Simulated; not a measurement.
# NiPt4: properties of a relaxed candidate, part 4 of 4

The task, for NiPt4: see whether it has a gap, which orbitals make up the states near it and how charge is shared, tighten the relaxation and test it by its phonons.

DFT PBE, scalar-relativistic, plane waves, PAW. Earlier steps stand in the parts before.

## Step 6: Linear response at Γ

Input file input.yaml:

```yaml
crystal:
  lattice:
    - [-3.0805228634, 3.0805228634, 1.9533081631]
    - [3.0805228634, -3.0805228634, 1.9533081631]
    - [3.0805228634, 3.0805228634, -1.9533081631]
  atoms:
    - { symbol: Ni, position: [0.5, 0.5, 0.0], spin: 0.77 }
    - { symbol: Pt, position: [0.1041157823, 0.7021646243, 0.8062804067], spin: 0.18 }
    - { symbol: Pt, position: [0.8958842177, 0.2978353757, 0.1937195933], spin: 0.18 }
    - { symbol: Pt, position: [0.7021646243, 0.8958842177, 0.598048842], spin: 0.18 }
    - { symbol: Pt, position: [0.2978353757, 0.1041157823, 0.401951158], spin: 0.18 }
basis:
  ecutwfc: 420
kpoints:
  mp_grid: { grid: [12, 12, 12] }
hamiltonian:
  xc: pbe
scf:
  occupations: { method: gaussian, width: 0.2 }
output:
  eigenvalues: true
  populations: true
magnetization:
  spin_polarized: true
phonons:
  method: dfpt
  eigenvectors: true
```

Started as:

```
$ dft run input.yaml --threads 4 --pin off --max-ram 8192MiB --backend cpu --events-out ev --progress --plain --runs-dir out
```

What it wrote:

```text
Warning: RAYON_NUM_THREADS=4 ignored (pool sized by the plan → 4); use --threads N
zone centre: on kpoints.mp_grid the ground state, and the responses unless they are solved on pairs of k-points, stand on 476 of the mesh's 1728 k-points, reduced under 2 symmetry operations, with k and −k counted as one. Each operation leaves every solved displacement unchanged or reverses it
Engine: dft, x86_64-unknown-linux-gnu
Pseudopotentials: kind: paw
Pseudopotential: Ni, paw, valence charge 18, recommended cutoff 420 eV (normal), Ni.paw
Pseudopotential: Pt, paw, valence charge 18, recommended cutoff 420 eV (normal), Pt.paw
Functional definition: PBE
  parameter kappa = 0.804
  parameter beta = 0.06672455060314922
  exchange = pbe_x(kappa = kappa, mu = beta*pi^2/3)
  correlation = pbe_c(beta = beta)
Crystal: 5 atoms, lattice volume = 74.145 Å³
Basis set: ecut = 420 eV, 1423 PW (Γ), exchange–correlation on 64×64×64 points (8 copies of the dense FFT grid, shifted against one another)
Bands: 55, of which v1, the nominal top of the filled ones, is band 45 counted from 1 (44 counted from 0)
Symmetry: 8 space group operations
Space group: I4/m (ITA 87), of the structure as read, at distance tolerance 4.2e-5 Å
Magnetic group: BNS 87.75 (UNI 735), of the structure as read, at distance tolerance 4.2e-5 Å
k-points: 242 of 1728
Non-local potential: Ni, projectors of the file, l = 0: 3, l = 1: 2, l = 2: 3, l = 3: 1
Non-local potential: Pt, projectors of the file, l = 0: 3, l = 1: 2, l = 2: 2, l = 3: 1
PAW form: soft (Blöchl's): semilocal exchange-correlation on the pseudo side does not see the compensation charge
PAW one-centre angular grid: Ni, 590 points (default); XC on 64 Gauss nodes
PAW one-centre angular grid: Pt, 590 points (default); XC on 64 Gauss nodes
Initial density: superposition of atomic densities (chi_scale 0.1, normalization cell)
Starting moments: Σ|m| = 1.49 μB on 5 of 5 sites
Initial wavefunctions: pseudopotential atomic-orbital guess
Functional: x = pbe(κ = 0.804, μ = 0.2195149727645171), c = pbe(β = 0.06672455060314922)
SCF 1 converged in 14 iterations: F = -55932.040385 eV  dr2 = 7.41e-9
a single point of the input's cell can leave the moments in the input for a lower state (scf.lower_state_search): this run first made a single point of its cell. This run's own SCFs start from the density of the state that the single point found, with the moments in the input. The single point stayed on the moments in the input.
k-points: 476 of 1728 (irreducible under 2 space group operations, time reversal used)
Initial density: read from a saved state, or passed on in memory by an earlier SCF of this step, an earlier step, the calling program or the single point that the run made first
Stability of the state it starts from, as read at its close in the collinear treatment: not read negative (Ritz values of 1 − χ₀K, real part plus size of imaginary part, from 0.70 to 0.88, by its mixing steps under the symmetry group of the SCF that read it); its run was given moments
Starting moments: Σ|m| = 1.49 μB on 5 of 5 sites; this step starts from the density that it was given
iter 1 solved again at ethr=2.06e-8 eV; its pass at ethr=3.10e-3 eV (dr2=1.85e-5 eV) is discarded
SCF iter   1: F=—  HF=-55932.040387 eV  |F-HF|=—  |Δ(HF+E_count)|=         —  Δρ=5.98e-7 (↑5.98e-7 ↓2.96e-7)  dr2=2.30e-10  dr2_m=4.55e-11  M=1.317 μB ∫|m|=1.421 μB  β_m=0.65  ethr=2.06e-8  ⟨swp⟩=3.3  Hψ=314257  notcnv=0
eigensolver tolerance schedule: the retry pair's looser diagonalisation over-reported the residual by 80541.25 of it (diagonalisation noise at 1.15 of the residual, at the tolerance the schedule requests for it); recorded, not acted on — ethr = c·dr2/N_el stays at c = 1.0e-1
preconditioner: auto → Kerker (q_TF=auto, 1.973 Å⁻¹)  [metal: Δε(μ)=0.001 eV  Ē_g=8.726 eV  σ=0.200 eV  W_gap=0.00  n_scr=12 (ndim 8)  ℏωp=30.5 eV  f_vac=0.000  D(μ)=9.12/eV (n_scr^D=142)]
spin=Collinear: Kerker preconditioning applied to the charge; magnetization (m = ρ↑ − ρ↓) channel mixes plain (no charge-response kernel on spin).
SCF iter   2: F=—  HF=-55932.040385 eV  |F-HF|=—  |Δ(HF+E_count)|=   2.15e-6  Δρ=1.08e-6 (↑8.09e-7 ↓1.08e-6)  dr2=1.54e-9  dr2_m=1.55e-11  M=1.317 μB ∫|m|=1.421 μB  β_m=0.30  ethr=1.00e-12  ⟨swp⟩=3.0  Hψ=136271  notcnv=0
SCF iter   3: F=—  HF=-55932.040385 eV  |F-HF|=—  |Δ(HF+E_count)|=  4.07e-10  Δρ=5.24e-7 (↑2.49e-7 ↓5.24e-7)  dr2=2.89e-10  dr2_m=1.44e-11  M=1.317 μB ∫|m|=1.421 μB  β_m=0.65  ethr=1.00e-12  ⟨swp⟩=2.0  Hψ=90584  notcnv=0
SCF iter   4: F=—  HF=-55932.040385 eV  |F-HF|=—  |Δ(HF+E_count)|=  2.18e-11  Δρ=3.06e-7 (↑3.06e-7 ↓1.59e-7)  dr2=7.48e-11  dr2_m=5.13e-12  M=1.317 μB ∫|m|=1.421 μB  β_m=0.71  ethr=1.00e-12  ⟨swp⟩=2.0  Hψ=90554  notcnv=0
SCF iter   5: F=—  HF=-55932.040385 eV  |F-HF|=—  |Δ(HF+E_count)|=  7.28e-12  Δρ=2.94e-7 (↑2.94e-7 ↓2.67e-7)  dr2=1.22e-10  dr2_m=2.46e-12  M=1.317 μB ∫|m|=1.421 μB  β_m=0.82  ethr=1.00e-12  ⟨swp⟩=1.0  Hψ=52360  notcnv=0
SCF iter   6: F=—  HF=-55932.040385 eV  |F-HF|=—  |Δ(HF+E_count)|=  5.82e-11  Δρ=1.58e-7 (↑1.58e-7 ↓1.51e-7)  dr2=3.66e-11  dr2_m=1.19e-12  M=1.317 μB ∫|m|=1.421 μB  β_m=0.71  ethr=1.00e-12  ⟨swp⟩=1.0  Hψ=52360  notcnv=0
SCF iter   7: F=—  HF=-55932.040385 eV  |F-HF|=—  |Δ(HF+E_count)|=  2.91e-11  Δρ=9.24e-8 (↑9.24e-8 ↓9.23e-8)  dr2=1.31e-11  dr2_m=4.69e-13  M=1.317 μB ∫|m|=1.421 μB  β_m=0.65  ethr=1.00e-12  ⟨swp⟩=1.0  Hψ=52360  notcnv=0
SCF iter   8: F=—  HF=-55932.040385 eV  |F-HF|=—  |Δ(HF+E_count)|=    0.00e0  Δρ=2.86e-8 (↑2.86e-8 ↓1.87e-8)  dr2=6.99e-13  dr2_m=8.43e-14  M=1.317 μB ∫|m|=1.421 μB  β_m=0.83  ethr=1.00e-12  ⟨swp⟩=1.0  Hψ=52360  notcnv=0
SCF iter   9: F=-55932.040385 eV  HF=-55932.040385 eV  |F-HF|=2.18e-11  |Δ(HF+E_count)|=    0.00e0  Δρ=4.87e-8 (↑9.22e-9 ↓4.87e-8)  dr2=2.29e-12  dr2_m=3.40e-13  M=1.317 μB ∫|m|=1.421 μB  ethr=1.00e-12  ⟨swp⟩=3.0  Hψ=188898  notcnv=0
SCF 2 converged in 9 iterations: F = -55932.040385 eV  dr2 = 2.29e-12
DFPT response loops at Γ: preconditioner auto → Kerker (q_TF=auto, 2.818 Å⁻¹) (partly filled bands, converged f_vac=0.000); β = 1.00, the filter's whole step (`scf.mixing.beta` (0.30) is not read by the response loops under this deck's `scf.mixing.preconditioner`; to damp them name `kerker` or `kerker_dos`, under which they read `scf.mixing.beta`, and type it under 1.00, their step now; both keys bind the ground state too); Broyden in place of MSR1
the response loops of the zone centre start from zero, take more passes and end by a threshold: the memory limit or budget leaves too little room for the subspace of the ground state's own states beside the solves, or none could be made (phonons.method)
```

It took 24 min on 4 threads of Intel Xeon at 2.70GHz, shared host.

The run hit its time limit, so its numbers aren't used.

## Step 7: Results

The summary covers parts 1 to 4.

| quantity | value |
| --- | --- |
| gap | none (metal) |
| states at the Fermi level | 9.36 per eV per cell |
| Bader charges | Ni +0.44, Pt -0.11 e |

There is no gap at this level. Of the projected weight within 0.25 eV of the Fermi level, the largest part is Pt 5d (70 %). Bader charges reach 0.4 e, so charge transfer in this metal is moderate. These runs have no spin-orbit coupling; with Pt it would split and shift bands. Other magnetic orders were not searched.
